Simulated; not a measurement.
# BeSiSb2 (II-IV-V2 ordering on zincblende lattice): optics runs under varied settings, part 2 of 2

Aim: run 3 optics inputs for BeSiSb2 (II-IV-V2 ordering on zincblende lattice) as typed, and read from each log whether it ends well.

Plane waves, PAW; the settings change from run to run, as each input shows; no spin-orbit coupling unless a run is so named. Earlier steps stand in the parts before.

### 3 Try 2

Contents of input.yaml:

```yaml
crystal:
  lattice:
    - [4.121850576, 0.0, 0.0]
    - [0.0, 4.121850576, 0.0]
    - [0.0, 0.0, 5.7792125713]
  atoms:
    - { symbol: Be, position: [0.0, 0.0, 0.0] }
    - { symbol: Sb, position: [0.0, 0.5, 0.2262088295] }
    - { symbol: Si, position: [0.5, 0.5, 0.5] }
    - { symbol: Sb, position: [0.5, 0.0, 0.7737911705] }
kpoints:
  mp_grid: { grid: [4, 4, 4] }
hamiltonian:
  xc: pbesol
scf:
  occupations: { method: fermi_dirac, width: 0.02 }
output:
  optics:
    e_range: [0.5, 10]
    de: 0.2
    sigma: 0.15
    scissors: 0
    scheme: gaussian
    drude_damping: 0.2
    bands: { spectra_wanted_up_to: 10 }
```

The run is started by

```console
> dft run input.yaml --threads 4 --pin off --max-ram 3686MiB --backend cpu --events-out ev --progress --plain --runs-dir out
```

What it wrote:

```text
Warning: RAYON_NUM_THREADS=4 ignored (pool sized by the plan → 4); use --threads N
Engine: dft, aarch64-unknown-linux-gnu
Pseudopotentials: kind: paw
Pseudopotential: Be, paw, valence charge 2, recommended cutoff 420 eV (normal), Be.paw
Pseudopotential: Sb, paw, valence charge 15, recommended cutoff 420 eV (normal), Sb.paw
Pseudopotential: Si, paw, valence charge 4, recommended cutoff 420 eV (normal), Si.paw
Functional definition: PBEsol
  exchange = pbesol_x
  correlation = pbesol_c
Crystal: 4 atoms, lattice volume = 98.187 Å³
Basis set: ecut = 420 eV, 1923 PW (Γ)
Bands: 22, of which v1, the nominal top of the filled ones, is band 18 counted from 1 (17 counted from 0)
Symmetry: 8 space group operations
Space group: P-4m2 (ITA 115), of the structure as read, at distance tolerance 4.6e-5 Å
k-points: 18 of 64 (time reversal used)
Non-local potential: Be, projectors of the file, l = 0: 2, l = 1: 2, l = 2: 1
Non-local potential: Sb, projectors of the file, l = 0: 2, l = 1: 2, l = 2: 2, l = 3: 2
Non-local potential: Si, projectors of the file, l = 0: 2, l = 1: 2, l = 2: 2
PAW form: soft (Blöchl's): semilocal exchange-correlation on the pseudo side does not see the compensation charge
PAW frozen core: Be, regenerated for the run's functional, and the local potential with it (the file was generated under x = pbe(κ = 0.804, μ = 0.2195149727645171), c = pbe(β = 0.06672455060314922))
PAW frozen core: Sb, regenerated for the run's functional, and the local potential with it (the file was generated under x = pbe(κ = 0.804, μ = 0.2195149727645171), c = pbe(β = 0.06672455060314922))
PAW frozen core: Si, regenerated for the run's functional, and the local potential with it (the file was generated under x = pbe(κ = 0.804, μ = 0.2195149727645171), c = pbe(β = 0.06672455060314922))
PAW one-centre angular grid: Be, 110 points (default); XC on 64 Gauss nodes
PAW one-centre angular grid: Sb, 590 points (default); XC on 64 Gauss nodes
PAW one-centre angular grid: Si, 110 points (default); XC on 64 Gauss nodes
Initial density: superposition of atomic densities (neutral atoms: chi_scale 0, normalization atom), corrected by the library's trained network
Initial wavefunctions: pseudopotential atomic-orbital guess
Functional: x = pbesol(κ = 0.804, μ = 0.12345679012345678), c = pbesol(β = 0.046)
SCF iter   1: F=—  HF=-13527.535297 eV  |F-HF|=—  |Δ(HF+E_count)|=         —  Δρ=3.14e-3  dr2=1.90e-2  ethr=1.77e-3  ⟨swp⟩=7.6  Hψ=2132  notcnv=0
preconditioner: auto → Resta (q_TF=auto, 2.308 Å⁻¹)  ε∞=4.8  [insulator: Δε(μ)=0.179 eV  Ē_g=7.721 eV  σ=0.020 eV  W_gap=0.56  n_scr=20 (ndim 8)  ℏωp=15.0 eV  f_vac=0.008  D(μ)=0.96/eV (n_scr^D=2)  ε∞_Penn≈4.8]
SCF iter   2: F=—  HF=-13527.529101 eV  |F-HF|=—  |Δ(HF+E_count)|=   6.20e-3  Δρ=1.79e-3  dr2=4.07e-3  ethr=5.27e-5  ⟨swp⟩=2.7  Hψ=737  notcnv=0
SCF iter   3: F=—  HF=-13527.528237 eV  |F-HF|=—  |Δ(HF+E_count)|=   8.64e-4  Δρ=5.91e-4  dr2=3.73e-4  ethr=1.13e-5  ⟨swp⟩=2.0  Hψ=792  notcnv=0
SCF iter   4: F=—  HF=-13527.528121 eV  |F-HF|=—  |Δ(HF+E_count)|=   1.16e-4  Δρ=2.61e-4  dr2=9.32e-5  ethr=1.04e-6  ⟨swp⟩=2.6  Hψ=708  notcnv=0
SCF iter   5: F=—  HF=-13527.528139 eV  |F-HF|=—  |Δ(HF+E_count)|=   1.79e-5  Δρ=8.87e-5  dr2=8.64e-6  ethr=2.59e-7  ⟨swp⟩=2.0  Hψ=710  notcnv=0
SCF iter   6: F=—  HF=-13527.528135 eV  |F-HF|=—  |Δ(HF+E_count)|=   4.00e-6  Δρ=1.92e-5  dr2=4.79e-7  ethr=2.40e-8  ⟨swp⟩=2.0  Hψ=721  notcnv=0
SCF iter   7: F=—  HF=-13527.528135 eV  |F-HF|=—  |Δ(HF+E_count)|=   4.71e-7  Δρ=4.18e-6  dr2=2.00e-8  ethr=1.33e-9  ⟨swp⟩=3.0  Hψ=722  notcnv=0
SCF iter   8: F=—  HF=-13527.528135 eV  |F-HF|=—  |Δ(HF+E_count)|=   1.75e-8  Δρ=8.67e-7  dr2=1.00e-9  ethr=5.57e-11  ⟨swp⟩=2.0  Hψ=722  notcnv=0
SCF iter   9: F=—  HF=-13527.528135 eV  |F-HF|=—  |Δ(HF+E_count)|=  5.42e-10  Δρ=4.93e-7  dr2=2.77e-10  ethr=2.79e-12  ⟨swp⟩=2.0  Hψ=720  notcnv=0
SCF iter  10: F=-13527.528135 eV  HF=-13527.528135 eV  |F-HF|=1.82e-12  |Δ(HF+E_count)|=  5.46e-11  Δρ=7.33e-8  dr2=6.55e-12  ethr=1.00e-12  ⟨swp⟩=2.0  Hψ=1240  notcnv=0
SCF 1 converged in 10 iterations: F = -13527.528135 eV  dr2 = 6.55e-12
NSCF: frozen V_eff on 18 k-points
Optics k sum: 0 of 18 k-points
[...]
output.optics: what the bands over the 43 summed would add to eps1, eps2 and the energy-loss function is held between a lower and an upper bound (6 Lanczos steps). eps1, eps2 and their loss function (loss_summed_bands) are given on every row as the summed bands alone make them. Along an axis, on a row where the two bounds hold the loss function to about 1 % of the greater of itself and 0.5 % of |1/eps|, its cell (loss_completed) is given, with the completed eps1 and eps2 that it is formed of (a cell that is left empty reads nan in the table and null in the record). The two bounds hold it so along every axis on all 48 rows up to 10.000 eV. The run works to bound the rows up to 10.000 eV and no higher ones: a peak of the loss function over that energy may be left empty with no warning. To have the run work for it, set output.optics.bands.spectra_wanted_up_to to a higher energy. perfect_screening_sum, loss_f_sum_n_eff and, beside carriers, perfect_screening_limit are those of loss_summed_bands: over the bounded function the two sums would run over rows that are not all bounded, and lack what the bands left out lay past the top of the energy grid. Bounded is said of the bands left out alone, which are those that the basis at basis.ecutwfc holds: it says nothing of that cutoff, of the k-point mesh, of what the sum inside its cells errs by (eps2_relative_error), of the factors of all_electron_strengths, nor of how far the SCF is converged. The bands left out are taken at the k-points, and what their mean over the points' cells stands off that by is in neither bound: the run's estimate of it, which the test of a row counts in, is 0.02 % of |eps| at the most among the values given; where the mean stood off by over 0.5 % the points' spread read 0.1 to 3 times that
SCF converged after 10 iterations
Free energy (F): -13527.528135 eV
Harris-Foulkes:  -13527.528135 eV  (|F-HF|=1.82e-12)
Internal energy: -13527.526862 eV  (E = F + TS)
E sigma→0 (E₀):  -13527.527499 eV
Entropy (-TS):   -0.001273 eV (-0.318 meV/atom)
Fermi energy:    7.487134 eV
--- Per-component energies (eV) ---
  E_band       = -385.241145
  E_kinetic    = 474.497097
  E_local      = -3656.914049  (includes V_loc(G=0)·N_el)
  E_nonlocal   = 761.224080
  E_hartree    = 1646.727411
  E_xc         = -347.716920
  E_vxc        = -259.049046  (∫ρ·V_xc dr)
  E_paw        = -9558.897619  (= ΣΔE_a)
  E_vpaw       = -998.454133  (= ΣTr[D̂ρ^β])
  E_aug_tail   = 0.000002  (compensation charges beyond the density's cutoff)
  E_ewald      = -2847.151671
  E_core_change = 0.704806  (= ΣΔE_core)
  E_smearing   = -0.001273  (= −TS)
  E_closure    = -0.000000  (closes the sum)
  Σ components = -13527.528135   (vs F -13527.528135, Δ=0.00e0)
--- Band table (eV; the first three rows and the last of 18) ---
  k-point 0: bands = ["-21.2497", "-21.2497", "-21.2459", "-21.2457", "-21.1498", "-21.1432", "-21.1353", "-21.1353", "-21.1175", "-21.1173", "-4.4814", "-1.7148", "0.7728", "4.4900", "4.4900", "7.2208", "7.4960", "7.4960", "7.7812", "8.4493", "9.8237", "9.8237"]
  k-point 1: bands = ["-21.2495", "-21.2495", "-21.2459", "-21.2457", "-21.1492", "-21.1437", "-21.1355", "-21.1355", "-21.1182", "-21.1166", "-4.2745", "-2.4192", "1.7635", "4.7223", "4.7223", "5.9092", "6.6887", "6.6887", "7.9699", "8.8380", "9.9308", "10.9010"]
  k-point 2: bands = ["-21.2494", "-21.2494", "-21.2458", "-21.2457", "-21.1485", "-21.1445", "-21.1357", "-21.1357", "-21.1185", "-21.1162", "-3.8966", "-3.1304", "3.0493", "4.5058", "5.1726", "5.1726", "5.8699", "5.8699", "8.3138", "8.5834", "10.6108", "11.1787"]
  k-point 17: bands = ["-21.2541", "-21.2508", "-21.2366", "-21.2366", "-21.1507", "-21.1507", "-21.1417", "-21.1318", "-21.1077", "-21.1077", "-1.6963", "-1.6963", "-0.6037", "2.9499", "3.0565", "3.8829", "3.8829", "4.4049", "10.7495", "11.1247", "11.1247", "11.2550"]
```

Wall time 16 s (4 threads of Arm Neoverse V2, shared host); peak memory 1 GiB.

From the head of optics.tsv:

```
# eps2_relative_error = 0.0028
# drude_weight_relative_error = 0.2365
# drude_damping_ev = 2e-1
# drude_plasma_energy_squared_ev2(xx yy zz xy xz yz) = 0.240663 0.240663 0.273574 0.000000 -0.000000 0.000000
# drude_plasma_energy_ev(xx yy zz) = 0.490575 0.490575 0.523043
# f_sum_n_eff(xx yy zz) = 18.891146 18.891146 18.915191 of n_electrons = 36.000000
# n_bands = 43
# n_bands_set_by = photon_energy
# valid_up_to_ev = 16.231456
```

The dielectric function from optics.tsv (yy equals xx), one row in 3 (narrow peaks fall between the rows):

```csv
E (eV),ε₂ xx,ε₂ zz,ε₁ xx,ε₁ zz
0.60,1.90,1.67,15.59,17.06
1.20,3.24,3.19,16.58,17.78
1.80,6.44,9.19,16.79,19.29
2.40,7.25,9.71,20.37,20.34
3.00,22.10,21.11,19.28,15.96
3.60,29.68,29.60,1.90,6.99
4.20,17.11,20.32,-4.81,-7.54
4.80,13.02,14.29,-6.80,-6.87
5.40,8.93,7.87,-6.50,-8.25
6.00,5.78,5.04,-5.93,-5.74
6.60,3.76,3.38,-4.86,-5.36
7.20,2.91,2.42,-3.78,-3.91
7.80,2.20,2.04,-3.20,-3.31
8.40,1.79,1.49,-2.68,-2.63
9.00,1.39,1.12,-2.24,-2.15
9.60,1.08,1.07,-1.91,-1.61
```

Tallest peaks of ε₂ (mean of the periodic axes): 7.4 at 1.80 eV, 29.7 at 3.60 eV.

### 4 Try 3

Edit input.yaml of step 3 so:

```diff
@@ -13,3 +13,3 @@
 hamiltonian:
-  xc: pbesol
+  xc: r2scan
 scf:
@@ -18,8 +18,13 @@
   optics:
-    e_range: [0.5, 10]
+    e_range: [0, 6]
     de: 0.2
-    sigma: 0.15
+    sigma: 0.25
     scissors: 0
-    scheme: gaussian
-    drude_damping: 0.2
-    bands: { spectra_wanted_up_to: 10 }
+    scheme: fermi_dirac
+    drude_damping: 0.02
+    bands: auto
+    kdotp_interpolation: "off"
+  write_density: true
+  write_potential: true
+  elf: true
+  volumetric_format: npy
```

The run is started by

```console
> dft run input.yaml --threads 4 --pin off --max-ram 3686MiB --backend cpu --events-out ev --progress --plain --runs-dir out
```

What it wrote, shortened:

```text
Warning: RAYON_NUM_THREADS=4 ignored (pool sized by the plan → 4); use --threads N
[...]
Pseudopotentials: kind: paw
Pseudopotential: Be, paw, valence charge 2, recommended cutoff 500 eV (meta_gga), Be.paw
Pseudopotential: Sb, paw, valence charge 15, recommended cutoff 500 eV (meta_gga), Sb.paw
Pseudopotential: Si, paw, valence charge 4, recommended cutoff 500 eV (meta_gga), Si.paw
Functional definition: r2SCAN
[...]
Crystal: 4 atoms, lattice volume = 98.187 Å³
Basis set: ecut = 500 eV, 2477 PW (Γ), exchange–correlation on 128×128×180 points (64 copies of the dense FFT grid, shifted against one another)
Bands: 22, of which v1, the nominal top of the filled ones, is band 18 counted from 1 (17 counted from 0)
Symmetry: 8 space group operations
Space group: P-4m2 (ITA 115), of the structure as read, at distance tolerance 4.6e-5 Å
k-points: 18 of 64 (time reversal used)
[...]
SCF iter   1: F=—  HF=-13730.391972 eV  |F-HF|=—  |Δ(HF+E_count)|=         —  Δρ=5.10e-3  dr2=3.23e-2  dr2_τ=2.73e-2  ethr=1.77e-3  ⟨swp⟩=7.8  Hψ=2176  notcnv=0
[...]
SCF iter  10: F=-13730.421011 eV  HF=-13730.421011 eV  |F-HF|=0.00e0  |Δ(HF+E_count)|=  3.27e-11  Δρ=3.36e-8  dr2=1.39e-12  dr2_τ=2.01e-14  ethr=1.00e-12  ⟨swp⟩=3.0  Hψ=904  notcnv=0
the search or the solves at the SCF's close seem to have found levels that the self-consistency loop had missed (the run counts 1). By its estimate they hold under 1e-12 electrons; where the run keeps them, the occupations were computed again with them
[...]
NSCF: frozen V_eff on 18 k-points
SCF converged after 10 iterations
Free energy (F): -13730.421011 eV
[...]
E sigma→0 (E₀):  -13730.420656 eV
Entropy (-TS):   -0.000710 eV (-0.178 meV/atom)
Fermi energy:    7.545892 eV
[...]
--- Band table (eV; the first three rows and the last of 18) ---
  k-point 0: bands = ["-22.0684", "-22.0684", "-22.0609", "-22.0609", "-21.9568", "-21.9492", "-21.9428", "-21.9428", "-21.9237", "-21.9237", "-4.9877", "-2.0076", "0.4712", "4.3305", "4.3305", "7.2546", "7.5015", "7.5015", "8.0842", "8.7137", "10.0209", "10.0209"]
[...]
```

It took 12 s on 4 threads of Arm Neoverse V2, shared host; peak memory 0.77 GiB.

optics.tsv begins:

```
# drude_damping_ev = 2e-2
# drude_plasma_energy_squared_ev2(xx yy zz xy xz yz) = 0.000000 0.000000 0.000000 0.000000 0.000000 0.000000
# drude_plasma_energy_ev(xx yy zz) = 0.000410 0.000410 0.000000
# f_sum_n_eff(xx yy zz) = 37.603702 37.603702 36.257145 of n_electrons = 36.000000
# n_bands = 96
# n_bands_set_by = photon_energy
# valid_up_to_ev = 39.082398
```

The dielectric function from optics.tsv (yy equals xx), one row in 2:

```csv
E (eV),ε₂ xx,ε₂ zz,ε₁ xx,ε₁ zz
0.20,2.85,0.71,24.61,18.26
0.60,7.10,2.74,20.99,18.28
1.00,6.89,3.72,18.37,17.47
1.40,7.57,4.88,18.17,19.59
1.80,9.29,11.32,17.87,19.89
2.20,10.19,13.75,16.82,13.11
2.60,10.98,10.32,18.60,12.03
3.00,17.25,12.25,21.15,15.20
3.40,27.50,18.71,16.03,13.83
3.80,29.91,22.70,2.73,6.83
4.20,23.13,20.40,-5.10,-0.73
4.60,17.94,15.57,-7.46,-3.18
5.00,13.60,13.94,-8.63,-3.32
5.40,9.90,12.84,-8.86,-5.53
5.80,6.78,9.88,-7.89,-7.29
```

Tallest peaks of ε₂ (mean of the periodic axes): 6.0 at 0.80 eV, 11.4 at 2.20 eV, 27.5 at 3.80 eV.

### 5 Summary

The summary covers parts 1 to 2.

| try | settings | ended | result | time |
| --- | --- | --- | --- | --- |
| 1 | LDA, 4×4×4, gaussian width 0.05 eV, scissors 0 eV | converged | tallest peak of ε₂: 30.5 at 3.60 eV | 14 s |
| 2 | PBEsol, 4×4×4, gaussian width 0.15 eV, scissors 0 eV | converged | tallest peak of ε₂: 29.7 at 3.60 eV | 16 s |
| 3 | r2SCAN, 4×4×4, fermi-dirac width 0.25 eV, scissors 0 eV | converged | tallest peak of ε₂: 27.5 at 3.80 eV | 12 s |

**Reading.** 3 converged. These values shouldn't be quoted for the material: the settings weren't chosen for accuracy.
